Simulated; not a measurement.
# CH2BNTe: atomisation energy, by script

Aim: an atomisation energy, for CH2BNTe, run from a script.

Program: an electronic-structure code, driven from Python. Level of theory: MP2/def2-SVP. These are calculated values, not measurements.

## Step 1: Starting point

Bond lengths: B1–N2 1.469 Å, N2–C3 1.307 Å, B1–Te4 2.014 Å, C3–Te4 2.007 Å, B1–H5 1.241 Å, C3–H6 1.101 Å. Angles: B1–N2–C3 97.6°, N2–B1–Te4 91.4°, N2–B1–H5 134.1°, Te4–B1–H5 130.2°, N2–C3–Te4 96.9°, N2–C3–H6 129.2°, Te4–C3–H6 129.7°, B1–Te4–C3 62.7°.

No structure file is read: the coordinates are typed or built in the script.

## Step 2: The code

File ch2bnte_tae.py:

```python
# -*- coding: utf-8 -*-
from collections import Counter

import dft

BASIS_SET = "def2-SVP"
LEVEL = "mp2"


def energy(molecule, charge=0, unpaired=0):
    calc = molecule.calculation().basis(gaussian=BASIS_SET).correlation(LEVEL)
    if charge:
        calc = calc.charge(charge)
    if unpaired:
        calc = calc.spin("collinear", total=unpaired)
    report = calc.run().report
    if report["published_state_doubts"]:
        print("  doubts:", report["published_state_doubts"])
    return report["free_energy_ev"]

mol = (
    dft.Crystal.molecule()
    .atom("B", (-0.4208, 0.7941, -0.5292))
    .atom("N", (0.9038, 0.3237, -0.1041))
    .atom("C", (0.5007, -0.6311, 0.6927))
    .atom("Te", (-1.2114, -1.0402, -0.2708))
    .atom("H", (-0.8189, 1.7492, -1.2142))
    .atom("H", (1.0886, -1.2598, 1.3794))
)

unpaired = {"B": 1, "N": 3, "C": 2, "Te": 2, "H": 1}
counts = Counter(site.symbol for site in mol.cartesian_sites)
atom_energy = {s: energy(dft.Crystal.molecule().atom(s, (0, 0, 0)), 0, unpaired[s]) for s in counts}
whole = energy(mol, 0, 0)
for s, e in atom_energy.items():
    print(f"{s:2s} x{counts[s]}  {e:14.5f} eV")
print(f"CH2BNTe: {whole:.5f} eV")
split = sum(counts[s] * e for s, e in atom_energy.items()) - whole
print(f"atomisation energy (no zero-point term): {23.060548 * split:.1f} kcal/mol, {split / sum(counts.values()):.3f} eV an atom")
```

## Step 3: Running it

Launch:

```sh
$ python ch2bnte_tae.py
```

The log of the run:

```text
B  x1      -667.67019 eV
N  x1     -1480.46595 eV
C  x1     -1025.74186 eV
Te x1     -7267.45784 eV
H  x2       -13.58606 eV
CH2BNTe: -10488.55557 eV
atomisation energy (no zero-point term): 462.3 kcal/mol, 3.341 eV an atom
```

Wall time 1.7 s (1 thread of Arm Neoverse V2, shared host); peak memory 0.21 GiB.

## Step 4: Run by run

One row for each of the 6 runs:

```tsv
run	system	unpaired or total moment	energy (eV)	<S²>	iterations in all	CPU time (s)
1	B	1	-667.6702	0.76	42	0.04
2	N	3	-1480.4659	3.76	11	0.02
3	C	2	-1025.7419	2.01	30	0.03
4	Te	2	-7267.4578	2.01	35	0.09
5	H	1	-13.5861	0.75	8	0.01
6	CH2BNTe	not set	-10488.5556	0.00	20	1.1
```

Totals carry meaning only in balanced differences at one level of theory.

## Step 5: Results

```
                         quantity           value
atomisation energy, no zero point  462.3 kcal/mol
                    runs compared               6
```

**Reading.** Zero-point motion and spin-orbit terms of the atoms are left out, and both would lower it. 462.3 kcal/mol from the electronic energies, without the zero-point term. Notes:
- The geometry is a force-field or estimated start, not a minimum of this method, and the basis set is short of its limit. All parts are taken at fixed geometry, without zero-point energy.
- def2 sets replace the cores of elements past krypton by effective core potentials.
- In double-zeta sets correlated atomisation energies come out some 10 to 15 % low.
- The spin-orbit lowering of heavy atoms is left out.
